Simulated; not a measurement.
# Cu3Pd: one candidate structure, part 2 of 3

Aim: relax Cu3Pd from this start, A15 type (Pm-3n, No. 223), and see where it ends.

DFT PBE, scalar-relativistic, plane waves, PAW. The steps go on from the part before.

## (3) Full relaxation

Input file input.yaml:

```yaml
crystal:
  lattice:
    - [4.6952393835, 0.0, 0.0]
    - [0.0, 4.6952393835, 0.0]
    - [0.0, 0.0, 4.6952393835]
  atoms:
    - { symbol: Cu, position: [0.0, 0.5, 0.25] }
    - { symbol: Cu, position: [0.0, 0.5, 0.75] }
    - { symbol: Cu, position: [0.25, 0.0, 0.5] }
    - { symbol: Cu, position: [0.75, 0.0, 0.5] }
    - { symbol: Cu, position: [0.5, 0.75, 0.0] }
    - { symbol: Cu, position: [0.5, 0.25, 0.0] }
    - { symbol: Pd, position: [0.0, 0.0, 0.0] }
    - { symbol: Pd, position: [0.5, 0.5, 0.5] }
basis:
  ecutwfc: 420
kpoints:
  mp_grid: { grid: [8, 8, 8] }
hamiltonian:
  xc: pbe
scf:
  occupations: { method: gaussian, width: 0.1 }
output:
  forces: true
  stress: true
  eigenvalues: true
relax:
  adjacent_minimum: "off"
  f_tol: 0.01
  max_steps: 80
  cell: { stress_tol: 0.05 }
```

Started as:

```sh
> dft run input.yaml --threads 1 --pin off --max-ram 2560MiB --backend cpu --events-out ev --progress --plain --runs-dir out
```

What it wrote:

```text
Warning: RAYON_NUM_THREADS=1 ignored (pool sized by the plan → 1); use --threads N
Engine: dft, x86_64-unknown-linux-gnu
Pseudopotentials: kind: paw
Pseudopotential: Cu, paw, valence charge 19, recommended cutoff 420 eV (normal), Cu.paw
Pseudopotential: Pd, paw, valence charge 18, recommended cutoff 420 eV (normal), Pd.paw
Functional definition: PBE
  parameter kappa = 0.804
  parameter beta = 0.06672455060314922
  exchange = pbe_x(kappa = kappa, mu = beta*pi^2/3)
  correlation = pbe_c(beta = beta)
Crystal: 8 atoms, lattice volume = 103.508 Å³
Basis set: ecut = 420 eV, 2007 PW (Γ), exchange–correlation on 64×64×64 points (8 copies of the dense FFT grid, shifted against one another)
Bands: 90, of which v1, the nominal top of the filled ones, is band 75 counted from 1 (74 counted from 0)
Symmetry: 48 space group operations
Space group: Pm-3n (ITA 223), of the structure as read, at distance tolerance 4.7e-5 Å
k-points: 35 of 512
Non-local potential: Cu, projectors of the file, l = 0: 3, l = 1: 2, l = 2: 3, l = 3: 1
Non-local potential: Pd, projectors of the file, l = 0: 2, l = 1: 2, l = 2: 2, l = 3: 1
PAW form: soft (Blöchl's): semilocal exchange-correlation on the pseudo side does not see the compensation charge
PAW one-centre angular grid: Cu, 590 points (default); XC on 64 Gauss nodes
PAW one-centre angular grid: Pd, 590 points (default); XC on 64 Gauss nodes
Initial density: superposition of atomic densities (neutral atoms: chi_scale 0, normalization atom), corrected by the library's trained network
Initial wavefunctions: pseudopotential atomic-orbital guess
Functional: x = pbe(κ = 0.804, μ = 0.2195149727645171), c = pbe(β = 0.06672455060314922)
SCF iter   1: F=—  HF=-53696.713379 eV  |F-HF|=—  |Δ(HF+E_count)|=         —  Δρ=3.49e-3  dr2=6.83e-3  ethr=1.77e-3  ⟨swp⟩=5.7  Hψ=11617  notcnv=0  defer=55
preconditioner: auto → Kerker (q_TF=auto, 2.902 Å⁻¹)  [metal: Δε(μ)=0.037 eV  Ē_g=9.480 eV  σ=0.100 eV  W_gap=0.21  n_scr=32 (ndim 8)  ℏωp=33.8 eV  f_vac=0.000  D(μ)=2.47/eV (n_scr^D=18)]
SCF iter   2: F=—  HF=-53696.711965 eV  |F-HF|=—  |Δ(HF+E_count)|=   1.41e-3  Δρ=1.11e-3  dr2=5.98e-4  ethr=4.55e-6  ⟨swp⟩=2.0  Hψ=4956  notcnv=0  defer=62
SCF iter   3: F=—  HF=-53696.711997 eV  |F-HF|=—  |Δ(HF+E_count)|=   3.14e-5  Δρ=6.90e-4  dr2=3.08e-4  ethr=3.98e-7  ⟨swp⟩=2.5  Hψ=4736  notcnv=0  defer=62
SCF iter   4: F=—  HF=-53696.711985 eV  |F-HF|=—  |Δ(HF+E_count)|=   1.12e-5  Δρ=1.09e-4  dr2=7.27e-6  ethr=2.05e-7  ⟨swp⟩=2.2  Hψ=3744  notcnv=0  defer=62
SCF iter   5: F=—  HF=-53696.711850 eV  |F-HF|=—  |Δ(HF+E_count)|=   1.35e-4  Δρ=4.83e-5  dr2=1.34e-6  ethr=4.85e-9  ⟨swp⟩=2.2  Hψ=5466  notcnv=0  defer=62
SCF iter   6: F=—  HF=-53696.711850 eV  |F-HF|=—  |Δ(HF+E_count)|=   2.67e-8  Δρ=1.02e-5  dr2=1.61e-7  ethr=8.96e-10  ⟨swp⟩=2.8  Hψ=5007  notcnv=0  defer=62
SCF iter   7: F=-53696.711850 eV  HF=-53696.711850 eV  |F-HF|=7.32e-9  |Δ(HF+E_count)|=   3.83e-9  Δρ=3.17e-6  dr2=1.34e-8  ethr=6.67e-11  ⟨swp⟩=7.4  Hψ=11989  notcnv=0
SCF 1 converged in 7 iterations: F = -53696.711850 eV  dr2 = 1.34e-8
relax step   1: F+E_penalty+E_count = -53696.71185024 eV  Δ(F+E_penalty+E_count) = +0.000e0 eV  max|allowed force component| = 1.366e-17 eV/Å  Δτ_max = 0.0000 Å  P = +2.809 GPa  Ω = 103.508 Å³  (7 SCF iters, dr2 threshold 1.00e-7 eV, accepted)
Crystal: 8 atoms, lattice volume = 105.007 Å³
Basis set: ecut = 420 eV, 2103 PW (Γ), exchange–correlation on 64×64×64 points (8 copies of the dense FFT grid, shifted against one another)
Initial density: handed on by an earlier stage of this run
Initial wavefunctions: those handed on with the density
iter 1 solved again at ethr=6.82e-6 eV; its pass at ethr=3.10e-3 eV (dr2=1.02e-2 eV) is discarded
SCF iter   1: F=—  HF=-53696.729640 eV  |F-HF|=—  |Δ(HF+E_count)|=         —  Δρ=3.49e-3  dr2=1.05e-2  ethr=6.82e-6  ⟨swp⟩=2.0  Hψ=13165  notcnv=0
preconditioner: auto → Kerker (q_TF=auto, 2.895 Å⁻¹)  [metal: Δε(μ)=0.036 eV  Ē_g=9.371 eV  σ=0.100 eV  W_gap=0.20  n_scr=32 (ndim 8)  ℏωp=33.6 eV  f_vac=0.000  D(μ)=2.52/eV (n_scr^D=18)]
SCF iter   2: F=—  HF=-53696.727705 eV  |F-HF|=—  |Δ(HF+E_count)|=   1.93e-3  Δρ=1.16e-3  dr2=1.93e-3  ethr=6.82e-6  ⟨swp⟩=2.6  Hψ=4616  notcnv=0
SCF iter   3: F=—  HF=-53696.727261 eV  |F-HF|=—  |Δ(HF+E_count)|=   4.44e-4  Δρ=6.23e-4  dr2=4.09e-4  ethr=1.29e-6  ⟨swp⟩=1.1  Hψ=3159  notcnv=0
SCF iter   4: F=—  HF=-53696.727003 eV  |F-HF|=—  |Δ(HF+E_count)|=   2.58e-4  Δρ=1.99e-4  dr2=4.44e-5  ethr=2.72e-7  ⟨swp⟩=2.5  Hψ=4348  notcnv=0
SCF iter   5: F=—  HF=-53696.727001 eV  |F-HF|=—  |Δ(HF+E_count)|=   2.11e-6  Δρ=6.22e-5  dr2=4.47e-6  ethr=2.96e-8  ⟨swp⟩=2.8  Hψ=5464  notcnv=0
SCF iter   6: F=-53696.727001 eV  HF=-53696.727001 eV  |F-HF|=2.97e-7  |Δ(HF+E_count)|=   2.15e-7  Δρ=1.50e-5  dr2=3.69e-7  ethr=5.33e-10  ⟨swp⟩=5.0  Hψ=12380  notcnv=0
SCF 2 converged in 6 iterations: F = -53696.727001 eV  dr2 = 3.69e-7
relax step   2: F+E_penalty+E_count = -53696.72700083 eV  Δ(F+E_penalty+E_count) = -1.515e-2 eV  max|allowed force component| = 3.209e-17 eV/Å  Δτ_max = 0.0000 Å  P = +0.673 GPa  Ω = 105.007 Å³  energy of the carried Pulay correction = -9.979e-4 eV  (6 SCF iters, dr2 threshold 8.00e-7 eV, accepted)
Crystal: 8 atoms, lattice volume = 105.488 Å³
iter 1 solved again at ethr=6.28e-7 eV; its pass at ethr=3.10e-3 eV (dr2=9.43e-4 eV) is discarded
SCF iter   1: F=—  HF=-53696.728182 eV  |F-HF|=—  |Δ(HF+E_count)|=         —  Δρ=1.12e-3  dr2=1.08e-3  ethr=6.28e-7  ⟨swp⟩=2.0  Hψ=11867  notcnv=0
preconditioner: auto → Kerker (q_TF=auto, 2.893 Å⁻¹)  [metal: Δε(μ)=0.035 eV  Ē_g=9.324 eV  σ=0.100 eV  W_gap=0.19  n_scr=32 (ndim 8)  ℏωp=33.5 eV  f_vac=0.000  D(μ)=2.53/eV (n_scr^D=18)]
SCF iter   2: F=—  HF=-53696.727993 eV  |F-HF|=—  |Δ(HF+E_count)|=   1.89e-4  Δρ=3.77e-4  dr2=2.08e-4  ethr=6.28e-7  ⟨swp⟩=2.7  Hψ=4493  notcnv=0
SCF iter   3: F=—  HF=-53696.727739 eV  |F-HF|=—  |Δ(HF+E_count)|=   2.54e-4  Δρ=2.02e-4  dr2=4.22e-5  ethr=1.38e-7  ⟨swp⟩=1.1  Hψ=3159  notcnv=0
SCF iter   4: F=—  HF=-53696.727731 eV  |F-HF|=—  |Δ(HF+E_count)|=   7.86e-6  Δρ=6.39e-5  dr2=4.72e-6  ethr=2.82e-8  ⟨swp⟩=2.5  Hψ=4400  notcnv=0
iter 5 did not close the SCF: its close was put off for the readings that it lacked (scf_convergence_deferred on its scf_iter line)
SCF iter   5: F=-53696.727731 eV  HF=-53696.727731 eV  |F-HF|=3.74e-7  |Δ(HF+E_count)|=   2.01e-7  Δρ=2.05e-5  dr2=5.06e-7  ethr=3.15e-9  ⟨swp⟩=2.7  Hψ=5385  notcnv=0
SCF iter   6: F=-53696.727731 eV  HF=-53696.727731 eV  |F-HF|=3.23e-8  |Δ(HF+E_count)|=   3.88e-8  Δρ=4.71e-6  dr2=3.63e-8  ethr=3.38e-10  ⟨swp⟩=2.9  Hψ=10620  notcnv=0
SCF 3 converged in 6 iterations: F = -53696.727731 eV  dr2 = 3.63e-8
relax step   3: F+E_penalty+E_count = -53696.72773115 eV  Δ(F+E_penalty+E_count) = -7.303e-4 eV  max|allowed force component| = 4.156e-17 eV/Å  Δτ_max = 0.0000 Å  P = +0.026 GPa  Ω = 105.488 Å³  energy of the carried Pulay correction = -1.315e-3 eV  (6 SCF iters, dr2 threshold 8.00e-7 eV, accepted)
Initial wavefunctions: pseudopotential atomic-orbital guess (no wavefunctions were taken with the density)
iter 1 solved again at ethr=1.56e-8 eV; its pass at ethr=3.10e-3 eV (dr2=2.34e-5 eV) is discarded
SCF iter   1: F=—  HF=-53696.729136 eV  |F-HF|=—  |Δ(HF+E_count)|=         —  Δρ=1.35e-4  dr2=7.19e-7  ethr=1.56e-8  ⟨swp⟩=3.5  Hψ=20045  notcnv=0
preconditioner: auto → Kerker (q_TF=auto, 2.893 Å⁻¹)  [metal: Δε(μ)=0.035 eV  Ē_g=9.318 eV  σ=0.100 eV  W_gap=0.19  n_scr=32 (ndim 8)  ℏωp=33.5 eV  f_vac=0.000  D(μ)=2.53/eV (n_scr^D=18)]
SCF iter   2: F=—  HF=-53696.728983 eV  |F-HF|=—  |Δ(HF+E_count)|=   1.53e-4  Δρ=7.33e-5  dr2=7.12e-7  ethr=4.79e-10  ⟨swp⟩=2.1  Hψ=5599  notcnv=0
SCF iter   3: F=—  HF=-53696.728996 eV  |F-HF|=—  |Δ(HF+E_count)|=   1.27e-5  Δρ=1.81e-5  dr2=4.35e-8  ethr=4.75e-10  ⟨swp⟩=1.0  Hψ=3150  notcnv=0
SCF iter   4: F=—  HF=-53696.728997 eV  |F-HF|=—  |Δ(HF+E_count)|=   7.04e-7  Δρ=1.96e-6  dr2=2.69e-9  ethr=2.90e-11  ⟨swp⟩=2.0  Hψ=4738  notcnv=0
SCF iter   5: F=—  HF=-53696.728997 eV  |F-HF|=—  |Δ(HF+E_count)|=   5.60e-9  Δρ=7.20e-7  dr2=5.62e-10  ethr=1.79e-12  ⟨swp⟩=2.6  Hψ=5441  notcnv=0
SCF iter   6: F=—  HF=-53696.728997 eV  |F-HF|=—  |Δ(HF+E_count)|=  2.18e-11  Δρ=3.43e-7  dr2=1.15e-10  ethr=1.00e-12  ⟨swp⟩=2.9  Hψ=6030  notcnv=0
SCF iter   7: F=-53696.728997 eV  HF=-53696.728997 eV  |F-HF|=1.46e-11  |Δ(HF+E_count)|=  2.18e-11  Δρ=1.16e-7  dr2=2.04e-11  ethr=1.00e-12  ⟨swp⟩=4.0  Hψ=8954  notcnv=0
SCF 4 converged in 7 iterations: F = -53696.728997 eV  dr2 = 2.04e-11
relax step   4: F+E_penalty+E_count = -53696.72899682 eV  Δ(F+E_penalty+E_count) = -1.266e-3 eV  max|allowed force component| = 3.441e-17 eV/Å  Δτ_max = 0.0000 Å  P = +0.009 GPa  Ω = 105.488 Å³  stress off target by 9.47e-3 GPa  SCF on the basis re-selected at this cell (its energy is not comparable with the rows above)  (7 SCF iters)
basis re-selected at this cell: Δ(F+E_penalty+E_count) = -1.266e-3 eV, ΔP = -0.017 GPa vs the last step (what re-selecting the basis moved, of the pressure what is left beyond the Pulay correction that the steps carried, after the strain that the cell walked since its last selection, with what the two solves' SCF thresholds leave and, on support functions, any second-order correction that the steps lacked; it is no measure of the basis error at this ecutwfc). This SCF's stress stands 9.47e-3 GPa from its target on what of the cell is left free (relax.cell.stress_tol is 5.00e-2 GPa) and its largest allowed force component is 3.44e-17 eV/Å (relax.f_tol is 1.00e-2 eV/Å): within both
SCF converged after 7 iterations
Free energy (F): -53696.728997 eV
Harris-Foulkes:  -53696.728997 eV  (|F-HF|=1.46e-11)
Internal energy: -53696.716348 eV  (E = F + TS)
E sigma→0 (E₀):  -53696.722672 eV
Entropy (-TS):   -0.012649 eV (-1.581 meV/atom)
Fermi energy:    16.646211 eV
--- Per-component energies (eV) ---
  E_band       = -2532.868972
  E_kinetic    = 2827.476254
  E_local      = -28844.058109  (includes V_loc(G=0)·N_el)
  E_nonlocal   = 2788.102026
  E_hartree    = 12601.898533
  E_xc         = -871.940413
  E_vxc        = -1112.917531  (∫ρ·V_xc dr)
  E_paw        = -17491.492125  (= ΣΔE_a)
  E_vpaw       = -3395.270634  (= ΣTr[D̂ρ^β])
  E_aug_tail   = 0.001740  (compensation charges beyond the density's cutoff)
  E_ewald      = -24706.704254
  E_smearing   = -0.012649  (= −TS)
  E_closure    = 0.000000  (closes the sum)
  Σ components = -53696.728997   (vs F -53696.728997, Δ=0.00e0)
--- Forces (eV/Å), atoms counted from 1 ---
  atom   1  Cu    -0.00000000     0.00000000     0.00000000
  atom   2  Cu     0.00000000    -0.00000000    -0.00000000
  atom   3  Cu    -0.00000000    -0.00000000     0.00000000
  atom   4  Cu     0.00000000     0.00000000    -0.00000000
  atom   5  Cu     0.00000000     0.00000000     0.00000000
  atom   6  Cu    -0.00000000    -0.00000000    -0.00000000
  atom   7  Pd     0.00000000     0.00000000     0.00000000
  atom   8  Pd     0.00000000    -0.00000000    -0.00000000
  max |Σ_I F_I| component: 2.08e-17 eV/Å
--- Stress (GPa, compression-positive) ---
        0.009474      -0.000000      -0.000000
       -0.000000       0.009474      -0.000000
       -0.000000      -0.000000       0.009474
  P = ⅓ Tr σ = 0.0095 GPa (0.095 kbar)
--- Band table (eV; the first three rows and the last of 35) ---
  k-point 0: bands = ["-95.6334", "-95.6313", "-95.6313", "-95.6182", "-95.6182", "-95.6182", "-67.5969", "-67.5968", "-53.1461", "-53.1461", "-53.1395", "-53.0072", "-53.0072", "-53.0072", "-52.9836", "-52.9836", "-52.9836", "-52.9679", "-52.9679", "-52.9679", "-52.9651", "-52.9651", "-52.9651", "-52.9607", "-52.9607", "-52.9607", "-33.3400", "-33.3400", "-33.3400", "-33.3384", "-33.3384", "-33.3384", "8.1448", "11.4075", "11.4075", "12.7187", "12.7187", "12.7187", "12.7842", "12.9460", "12.9460", "12.9460", "12.9868", "12.9868", "13.0043", "13.4326", "13.4326", "13.4326", "13.6414", "13.6437", "13.6437", "13.9763", "13.9763", "13.9763", "13.9980", "13.9980", "13.9980", "14.6058", "14.6058", "14.6058", "14.6276", "14.6276", "14.6276", "14.8750", "14.8750", "15.0820", "15.0820", "15.2151", "15.2151", "15.2151", "15.4495", "15.4495", "15.4495", "16.7777", "16.7777", "16.7777", "18.5564", "19.0409", "19.0409", "23.4176", "23.4176", "23.9752", "23.9752", "23.9752", "24.0317", "24.0317", "24.0317", "25.4620", "25.4620", "25.4620"]
  k-point 1: bands = ["-95.6332", "-95.6314", "-95.6309", "-95.6187", "-95.6182", "-95.6182", "-67.5969", "-67.5968", "-53.1460", "-53.1438", "-53.1369", "-53.0124", "-53.0072", "-53.0072", "-52.9834", "-52.9834", "-52.9829", "-52.9685", "-52.9684", "-52.9684", "-52.9649", "-52.9645", "-52.9645", "-52.9610", "-52.9610", "-52.9609", "-33.3400", "-33.3399", "-33.3399", "-33.3385", "-33.3384", "-33.3384", "8.2601", "11.3442", "11.4806", "12.6115", "12.6273", "12.6273", "12.7372", "12.8639", "12.9069", "13.0212", "13.0212", "13.0284", "13.1670", "13.4542", "13.4542", "13.5228", "13.5295", "13.6419", "13.6740", "13.6878", "13.6878", "13.9119", "14.1123", "14.2139", "14.2139", "14.4968", "14.6103", "14.6103", "14.6232", "14.6772", "14.6772", "14.8537", "14.8699", "15.0644", "15.2111", "15.2338", "15.2759", "15.2759", "15.3740", "15.3740", "15.4453", "16.1664", "16.9376", "16.9376", "18.6870", "19.0172", "19.8001", "22.3510", "22.4535", "23.0487", "23.0487", "24.1424", "24.1424", "24.7640", "25.3346", "25.5314", "26.5056", "26.5056"]
  k-point 2: bands = ["-95.6328", "-95.6315", "-95.6297", "-95.6202", "-95.6182", "-95.6182", "-67.5969", "-67.5968", "-53.1455", "-53.1429", "-53.1235", "-53.0273", "-53.0072", "-53.0072", "-52.9829", "-52.9829", "-52.9812", "-52.9701", "-52.9691", "-52.9691", "-52.9644", "-52.9638", "-52.9638", "-52.9615", "-52.9615", "-52.9614", "-33.3400", "-33.3397", "-33.3397", "-33.3388", "-33.3386", "-33.3386", "8.5993", "11.1022", "11.6766", "12.2900", "12.4975", "12.4975", "12.6561", "12.7924", "12.8394", "13.0400", "13.0400", "13.0987", "13.3423", "13.4458", "13.4698", "13.4698", "13.6062", "13.6062", "13.6319", "13.6490", "13.7744", "13.7854", "14.2325", "14.2325", "14.3026", "14.3183", "14.5604", "14.5604", "14.6146", "14.8066", "14.8072", "14.8072", "14.8492", "15.0574", "15.2107", "15.2107", "15.2770", "15.3789", "15.4198", "15.4318", "15.4716", "15.4716", "17.3691", "17.3691", "18.6304", "18.9230", "20.9457", "21.2229", "21.7461", "21.7461", "22.1431", "24.5122", "24.5122", "25.3351", "25.7431", "27.1306", "28.0889", "28.0999"]
  k-point 34: bands = ["-95.6251", "-95.6251", "-95.6251", "-95.6251", "-95.6251", "-95.6251", "-67.5969", "-67.5969", "-53.0759", "-53.0759", "-53.0759", "-53.0759", "-53.0759", "-53.0759", "-52.9780", "-52.9780", "-52.9691", "-52.9691", "-52.9691", "-52.9691", "-52.9691", "-52.9691", "-52.9650", "-52.9650", "-52.9650", "-52.9650", "-33.3395", "-33.3395", "-33.3395", "-33.3395", "-33.3395", "-33.3395", "11.7527", "11.7527", "11.7527", "11.7527", "11.7527", "11.7527", "12.6248", "12.6248", "12.7621", "12.7621", "12.7621", "12.7621", "13.6299", "13.6299", "13.6299", "13.6299", "13.6299", "13.6299", "13.7061", "13.7061", "13.7061", "13.7061", "13.7061", "13.7061", "14.5418", "14.5418", "14.5418", "14.5418", "14.5418", "14.5418", "15.1588", "15.1588", "15.1588", "15.1588", "15.1588", "15.1588", "15.5167", "15.5167", "15.5167", "15.5167", "16.2444", "16.2444", "16.3618", "16.3618", "16.3618", "16.3618", "16.3618", "16.3618", "27.9873", "27.9873", "27.9873", "27.9873", "27.9873", "27.9873", "28.7195", "28.7195", "28.7195", "28.7195"]
--- Relaxed structure (3 steps of the walk, 3 accepted, 1 SCFs on fresh bases) ---
  F+E_penalty+E_count = -53696.72899682 eV   max|allowed force component| = 3.441e-17 eV/Å   (the final SCF, on the basis selected at the relaxed cell)
  cell:  # Å, volume = 105.4885 Å³
    - [4.724998275106059, 1.6049416203226962e-34, 2.5679065925163143e-34]
    - [2.246918268451775e-34, 4.724998275106059, 0.0]
    - [3.2098832406453924e-34, 0.0, 4.724998275106059]
  atoms:
    - { symbol: Cu, position: [-2.163099761600167e-35, 0.49999999999999994, 0.24999999999999997] }
    - { symbol: Cu, position: [-4.9671179710818705e-36, 0.49999999999999994, 0.7499999999999999] }
    - { symbol: Cu, position: [0.24999999999999997, -6.187533515589612e-35, 0.49999999999999994] }
    - { symbol: Cu, position: [0.7499999999999999, -1.780952137050804e-34, 0.49999999999999994] }
    - { symbol: Cu, position: [0.49999999999999994, 0.7499999999999999, -3.4395956702975495e-35] }
    - { symbol: Cu, position: [0.49999999999999994, 0.24999999999999997, 6.622823961442476e-36] }
    - { symbol: Pd, position: [-5.624059380160433e-35, -6.144805619064177e-35, 2.755949325890583e-35] }
    - { symbol: Pd, position: [0.49999999999999994, 0.49999999999999994, 0.49999999999999994] }
```

Wall time 51 s (1 thread of AMD EPYC 9B14 (Zen 4), shared host); peak memory 0.6 GiB.

Step by step:

```
step  E - E(step 1) (eV/cell)  largest force component (eV/Å)  pressure (GPa)  volume (Å³)
   1                   0.0000                          0.0000            2.81       103.51
   2                  -0.0152                          0.0000            0.67       105.01
   3                  -0.0159                          0.0000            0.03       105.49
   4                  -0.0171                          0.0000            0.01       105.49
```

Step 1 is the start. Step 4 repeats the geometry before it on a plane-wave basis chosen anew for that cell, so its energy need not be comparable with the rows above.

|  | before | after | change |
| --- | --- | --- | --- |
| a (Å) | 4.695 | 4.725 | +0.6 % |
| b (Å) | 4.695 | 4.725 | +0.6 % |
| c (Å) | 4.695 | 4.725 | +0.6 % |
| volume (Å³/atom) | 12.94 | 13.19 | +1.9 % |
| shortest distance (Å) | 2.348 | 2.362 | +0.6 % |
| space group (0.01 Å) | Pm-3n | Pm-3n | same |

Forces and stress were held to the start's 48 operations: a distortion of lower symmetry was not tested.

## (4) Changing settings: xc_grid 1

input.yaml: that of step 3 with these lines changed.

```diff
@@ -2,5 +2,5 @@
   lattice:
-    - [4.6952393835, 0.0, 0.0]
-    - [0.0, 4.6952393835, 0.0]
-    - [0.0, 0.0, 4.6952393835]
+    - [4.7249982751, 0.0, 0.0]
+    - [0.0, 4.7249982751, 0.0]
+    - [0.0, 0.0, 4.7249982751]
   atoms:
@@ -16,2 +16,3 @@
   ecutwfc: 420
+  xc_grid: 1
 kpoints:
@@ -24,8 +25,3 @@
   forces: true
+  eigenvalues: true
   stress: true
-  eigenvalues: true
-relax:
-  adjacent_minimum: "off"
-  f_tol: 0.01
-  max_steps: 80
-  cell: { stress_tol: 0.05 }
```

Started as:

```sh
> dft run input.yaml --threads 1 --pin off --max-ram 2560MiB --backend cpu --events-out ev --progress --plain --runs-dir out
```

What it wrote, cut to the lines that bear on the results:

```text
Warning: RAYON_NUM_THREADS=1 ignored (pool sized by the plan → 1); use --threads N
[...]
[... 4 set-up lines as earlier in the session ...]
[...]
Crystal: 8 atoms, lattice volume = 105.488 Å³
Basis set: ecut = 420 eV, 2103 PW (Γ)
[...]
  atom   5  Cu     0.00000000     0.00000000     0.00000000
  atom   6  Cu    -0.00000000    -0.00000000     0.00000000
  atom   7  Pd     0.00000000     0.00000000    -0.00000000
  atom   8  Pd     0.00000000    -0.00000000    -0.00000000
[...]
--- Stress (GPa, compression-positive) ---
        0.009173       0.000000       0.000000
        0.000000       0.009173       0.000000
        0.000000       0.000000       0.009173
  P = ⅓ Tr σ = 0.0092 GPa (0.092 kbar)
--- Band table (eV; the first three rows and the last of 35) ---
[...]
```

Run time: 9.7 s. Hardware: 1 thread of AMD EPYC 9B14 (Zen 4), shared host; peak memory 0.57 GiB.

| run | ending | energy change | pressure (GPa) | gap (eV) | force (eV/Å) | cycles | time |
| --- | --- | --- | --- | --- | --- | --- | --- |
| step 3 | converged | 0 | 0.0 | 0.00 | 0.00 | - | 51 s |
| variant | converged | 0.0 meV/atom | 0.0 | 0.00 | 0.00 | 6 | 9.7 s |

Changing the numerical grids leaves the energy as it was (0.0 meV/atom).

(Part 2 of 3 ends here.)
